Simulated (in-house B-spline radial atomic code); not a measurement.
# Og⁶⁴⁺: excited configurations

Wanted: excitation energies of Og⁶⁴⁺ as differences of total energies (ΔSCF).

The numbers are computed with in-house B-spline radial atomic code version 1 (Dirac-Hartree-Fock, average of configuration, Fermi nucleus, basis-set limit), except any that are marked as measured or tabulated.

### 1 The system

```
element       : oganesson (Z = 118)
charge        : +64
electrons     : 54
configuration : [Kr] 4d10 4f8
Hamiltonian   : Dirac-Coulomb
nucleus       : Fermi, rms radius 6.135 fm
```

Outer shells as boxes (Hund's rule):

[Kr] 4d10 4f8
```
[Kr] core
4d [↑↓][↑↓][↑↓][↑↓][↑↓]
4f [↑↓][↑ ][↑ ][↑ ][↑ ][↑ ][↑ ]
```

The boxes draw the filling by Hund's rule, which heavy ions in jj coupling don't follow; these runs average over all states of the configuration.

The configuration is taken from the isoelectronic series, and need not be the lowest at this charge.

Settings of the run:

```ini
Z = 118
electrons = 54.0
configuration = [Kr] 4d10 4f8
hamiltonian = dirac
method = hf
spin_polarised = False
nucleus = fermi
rms_radius = 6.1351936736526005
mass_number = 295
atomic_mass = 295.216178
speed_of_light = 137.035999084
```

From the earlier run of the reference: total energy -51720.956311 hartree. Levels, eight at most:

```
orbital  occupation  energy (eV)  <r> (bohr)
  3d5/2           6     -10486.1      0.1032
  4s1/2           2     -6871.19      0.2025
  4p1/2           2     -6610.62      0.1969
  4p3/2           4     -5453.61      0.2368
  4d3/2           4     -5044.06      0.2258
  4d5/2           6     -4860.65      0.2357
  4f5/2     3.42857     -4373.14      0.2115
  4f7/2     4.57143     -4315.97      0.2160
```

### 2 Configuration [Kr] 4d9 4f8 8p1

The settings differ from step 1 so:

```diff
@@ -2,3 +2,3 @@
 electrons = 54.0
-configuration = [Kr] 4d10 4f8
+configuration = [Kr] 4d9 4f8 8p1
 hamiltonian = dirac
```

From the run's result record (rounded, not every field):

```text
status: converged
iterations: 8
energy [hartree]: {"total": -51580.2599452, "kinetic": 80142.6321036, "nuclear": -141421.597466, "coulomb": 10292.3749619, "exact_exchange": -593.669544615}
breit [hartree]: {"gaunt": 106.4818, "retardation": -10.34917, "frequency_dependence": -3.178418}
qed [hartree]: {"uehling": -46.65102, "wichmann_kroll": 3.013473}
recoil [hartree]: 0.0432075
orbitals [hartree, bohr; first row names the columns]:
  - ["name", "occ", "eps", "<r>"]
  - ["1s1/2", 2.0, -8314.0874, 0.0088232]
  - ["2s1/2", 2.0, -1846.0107, 0.036102]
  - ["2p1/2", 2.0, -1809.3377, 0.027417]
  - ["2p3/2", 4.0, -1265.4736, 0.041927]
  - ["3s1/2", 2.0, -594.84221, 0.096308]
  - ["3p1/2", 2.0, -575.84391, 0.088345]
  - ["3p3/2", 4.0, -440.63258, 0.11355]
  - ["3d3/2", 4.0, -410.05925, 0.096605]
  - ["3d5/2", 6.0, -388.6624, 0.10321]
  - ["4s1/2", 2.0, -255.14666, 0.2021]
  - ["4p1/2", 2.0, -245.562, 0.19646]
  - ["4p3/2", 4.0, -202.79068, 0.23608]
  - ["4d3/2", 3.6, -187.93038, 0.22483]
  - ["4d5/2", 5.4, -181.13667, 0.23466]
  - ["4f5/2", 3.4286, -163.3233, 0.21047]
  - ["4f7/2", 4.5714, -161.20056, 0.2149]
  - ["8p1/2", 0.33333, -42.657715, 1.1298]
  - ["8p3/2", 0.66667, -39.458171, 1.2225]
sum_r [bohr^k]: {"-1": 1200.054, "1": 8.855096, "2": 3.215322}
energy_minus_base [hartree]: 140.696366
```

Wall time 0.69 s (1 thread, shared host).

energy_minus_base is the energy less that of the reference run.

### 3 Run with [Kr] 4d10 4f7 8f1

The settings differ from step 2 so:

```diff
@@ -2,3 +2,3 @@
 electrons = 54.0
-configuration = [Kr] 4d9 4f8 8p1
+configuration = [Kr] 4d10 4f7 8f1
 hamiltonian = dirac
```

Result record:

```text
status: converged
iterations: 8
energy [hartree]: {"total": -51597.2146788, "kinetic": 80162.155939, "nuclear": -141451.112302, "coulomb": 10287.8764948, "exact_exchange": -596.13481089}
breit [hartree]: {"gaunt": 106.6052, "retardation": -10.36707, "frequency_dependence": -3.17897}
qed [hartree]: {"uehling": -46.64635, "wichmann_kroll": 3.013137}
recoil [hartree]: 0.04324398
orbitals [hartree, bohr; first row names the columns]:
  - ["name", "occ", "eps", "<r>"]
  - ["1s1/2", 2.0, -8313.7987, 0.0088232]
  - ["2s1/2", 2.0, -1845.8156, 0.036106]
  - ["2p1/2", 2.0, -1809.0995, 0.02742]
  - ["2p3/2", 4.0, -1265.3327, 0.041934]
  - ["3s1/2", 2.0, -595.04974, 0.096324]
  - ["3p1/2", 2.0, -576.01193, 0.088364]
  - ["3p3/2", 4.0, -440.86262, 0.11357]
  - ["3d3/2", 4.0, -410.24619, 0.096527]
  - ["3d5/2", 6.0, -388.87357, 0.10311]
  - ["4s1/2", 2.0, -255.42027, 0.20205]
  - ["4p1/2", 2.0, -245.86801, 0.19642]
  - ["4p3/2", 4.0, -203.05216, 0.23597]
  - ["4d3/2", 4.0, -188.0516, 0.22484]
  - ["4d5/2", 6.0, -181.24539, 0.23468]
  - ["4f5/2", 3.0, -163.61765, 0.21029]
  - ["4f7/2", 4.0, -161.48814, 0.21472]
  - ["8f5/2", 0.42857, -35.755208, 1.2712]
  - ["8f7/2", 0.57143, -35.562498, 1.2788]
sum_r [bohr^k]: {"-1": 1200.304, "1": 8.954425, "2": 3.470417}
energy_minus_base [hartree]: 123.741633
```

Wall time 0.68 s (1 thread, shared host).

### 4 Configuration [Kr] 4d9 4f8 7s1

The settings differ from step 3 so:

```diff
@@ -2,3 +2,3 @@
 electrons = 54.0
-configuration = [Kr] 4d10 4f7 8f1
+configuration = [Kr] 4d9 4f8 7s1
 hamiltonian = dirac
```

Result record:

```text
status: converged
iterations: 8
energy [hartree]: {"total": -51599.1881386, "kinetic": 80176.4690863, "nuclear": -141496.601648, "coulomb": 10314.7783735, "exact_exchange": -593.833950041}
breit [hartree]: {"gaunt": 106.5021, "retardation": -10.35154, "frequency_dependence": -3.175004}
qed [hartree]: {"uehling": -46.67804, "wichmann_kroll": 3.014952}
recoil [hartree]: 0.04326008
orbitals [hartree, bohr; first row names the columns]:
  - ["name", "occ", "eps", "<r>"]
  - ["1s1/2", 2.0, -8313.6042, 0.0088232]
  - ["2s1/2", 2.0, -1845.5665, 0.036102]
  - ["2p1/2", 2.0, -1808.8722, 0.027418]
  - ["2p3/2", 4.0, -1265.021, 0.041927]
  - ["3s1/2", 2.0, -594.42102, 0.096307]
  - ["3p1/2", 2.0, -575.40726, 0.088348]
  - ["3p3/2", 4.0, -440.20528, 0.11356]
  - ["3d3/2", 4.0, -409.62742, 0.096609]
  - ["3d5/2", 6.0, -388.23266, 0.10321]
  - ["4s1/2", 2.0, -254.75582, 0.2021]
  - ["4p1/2", 2.0, -245.15731, 0.19648]
  - ["4p3/2", 4.0, -202.39789, 0.23612]
  - ["4d3/2", 3.6, -187.53407, 0.22486]
  - ["4d5/2", 5.4, -180.74316, 0.2347]
  - ["4f5/2", 3.4286, -162.92276, 0.21051]
  - ["4f7/2", 4.5714, -160.80123, 0.21494]
  - ["7s1/2", 1.0, -59.45351, 0.82203]
sum_r [bohr^k]: {"-1": 1200.691, "1": 8.486525, "2": 2.382421}
energy_minus_base [hartree]: 121.768173
```

Wall time 0.63 s (1 thread, shared host).

### 5 [Kr] 4d9 4f8 8g1

The settings differ from step 4 so:

```diff
@@ -2,3 +2,3 @@
 electrons = 54.0
-configuration = [Kr] 4d9 4f8 7s1
+configuration = [Kr] 4d9 4f8 8g1
 hamiltonian = dirac
```

Result record:

```text
status: converged
iterations: 8
energy [hartree]: {"total": -51573.8304693, "kinetic": 80130.5744448, "nuclear": -141400.465329, "coulomb": 10289.6855161, "exact_exchange": -593.625101486}
breit [hartree]: {"gaunt": 106.443, "retardation": -10.34356, "frequency_dependence": -3.176187}
qed [hartree]: {"uehling": -46.64883, "wichmann_kroll": 3.013291}
recoil [hartree]: 0.04322036
orbitals [hartree, bohr; first row names the columns]:
  - ["name", "occ", "eps", "<r>"]
  - ["1s1/2", 2.0, -8314.2431, 0.0088232]
  - ["2s1/2", 2.0, -1846.1146, 0.036102]
  - ["2p1/2", 2.0, -1809.4519, 0.027417]
  - ["2p3/2", 4.0, -1265.5679, 0.041926]
  - ["3s1/2", 2.0, -594.8932, 0.096304]
  - ["3p1/2", 2.0, -575.89899, 0.088342]
  - ["3p3/2", 4.0, -440.67447, 0.11355]
  - ["3d3/2", 4.0, -410.11157, 0.096599]
  - ["3d5/2", 6.0, -388.71093, 0.1032]
  - ["4s1/2", 2.0, -255.16966, 0.2021]
  - ["4p1/2", 2.0, -245.58557, 0.19646]
  - ["4p3/2", 4.0, -202.81424, 0.23609]
  - ["4d3/2", 3.6, -187.95737, 0.22483]
  - ["4d5/2", 5.4, -181.16346, 0.23466]
  - ["4f5/2", 3.4286, -163.34984, 0.21046]
  - ["4f7/2", 4.5714, -161.22676, 0.2149]
  - ["8g7/2", 0.44444, -34.138658, 1.2699]
  - ["8g9/2", 0.55556, -34.060365, 1.2735]
sum_r [bohr^k]: {"-1": 1199.875, "1": 8.935298, "2": 3.461206}
energy_minus_base [hartree]: 147.125842
```

Wall time 0.84 s (1 thread, shared host).

### 6 Run with [Kr] 4d9 4f8 7p1

The settings differ from step 5 so:

```diff
@@ -2,3 +2,3 @@
 electrons = 54.0
-configuration = [Kr] 4d9 4f8 8g1
+configuration = [Kr] 4d9 4f8 7p1
 hamiltonian = dirac
```

Result record:

```text
status: converged
iterations: 8
energy [hartree]: {"total": -51594.392534, "kinetic": 80159.9480095, "nuclear": -141471.181246, "coulomb": 10310.6273918, "exact_exchange": -593.786689145}
breit [hartree]: {"gaunt": 106.5052, "retardation": -10.35271, "frequency_dependence": -3.179558}
qed [hartree]: {"uehling": -46.6522, "wichmann_kroll": 3.013573}
recoil [hartree]: 0.04321646
orbitals [hartree, bohr; first row names the columns]:
  - ["name", "occ", "eps", "<r>"]
  - ["1s1/2", 2.0, -8313.68, 0.0088232]
  - ["2s1/2", 2.0, -1845.6312, 0.036103]
  - ["2p1/2", 2.0, -1808.953, 0.027418]
  - ["2p3/2", 4.0, -1265.0992, 0.041927]
  - ["3s1/2", 2.0, -594.49045, 0.096309]
  - ["3p1/2", 2.0, -575.49017, 0.088347]
  - ["3p3/2", 4.0, -440.28652, 0.11355]
  - ["3d3/2", 4.0, -409.70707, 0.096609]
  - ["3d5/2", 6.0, -388.31234, 0.10321]
  - ["4s1/2", 2.0, -254.82362, 0.20211]
  - ["4p1/2", 2.0, -245.23808, 0.19647]
  - ["4p3/2", 4.0, -202.47588, 0.23611]
  - ["4d3/2", 3.6, -187.61119, 0.22486]
  - ["4d5/2", 5.4, -180.81972, 0.23469]
  - ["4f5/2", 3.4286, -163.0006, 0.2105]
  - ["4f7/2", 4.5714, -160.87883, 0.21494]
  - ["7p1/2", 0.33333, -58.012967, 0.82793]
  - ["7p3/2", 0.66667, -52.980179, 0.90775]
sum_r [bohr^k]: {"-1": 1200.474, "1": 8.54548, "2": 2.497971}
energy_minus_base [hartree]: 126.563777
```

Wall time 0.68 s (1 thread, shared host).

### 7 Energies above the reference

| net move | configuration | energy above the reference (eV) | largest <r> (bohr) |
| --- | --- | --- | --- |
| 4d → 7s | [Kr] 4d9 4f8 7s1 | 3313.48 | 0.822 |
| 4f → 8f | [Kr] 4d10 4f7 8f1 | 3367.18 | 1.28 |
| 4d → 7p | [Kr] 4d9 4f8 7p1 | 3443.98 | 0.908 |
| 4d → 8p | [Kr] 4d9 4f8 8p1 | 3828.54 | 1.22 |
| 4d → 8g | [Kr] 4d9 4f8 8g1 | 4003.50 | 1.27 |

Quantum defects of the promoted electron, δ = n − ζ/√(−2ε) with ζ = 65 and ε its orbital energy in hartree:

| promotion | δ |
| --- | --- |
| 4d → 7s | 1.039 |
| 4f → 8f | 0.302 |
| 4d → 7p | 0.783 |
| 4d → 8p | 0.780 |
| 4d → 8g | 0.129 |

What this shows: The lowest of them is 4d → 7s at 3313.48 eV and the highest 4d → 8g at 4003.50 eV. Of those tabulated, the defect is largest for 7s (1.04) and least for 8g (0.13); at this charge much of the defect is relativistic. Two partly filled shells share a symmetry and can mix in the average, which may lower the energy, for: 4f → 8f. These are averages over configurations, without correlation, not spectroscopic levels.
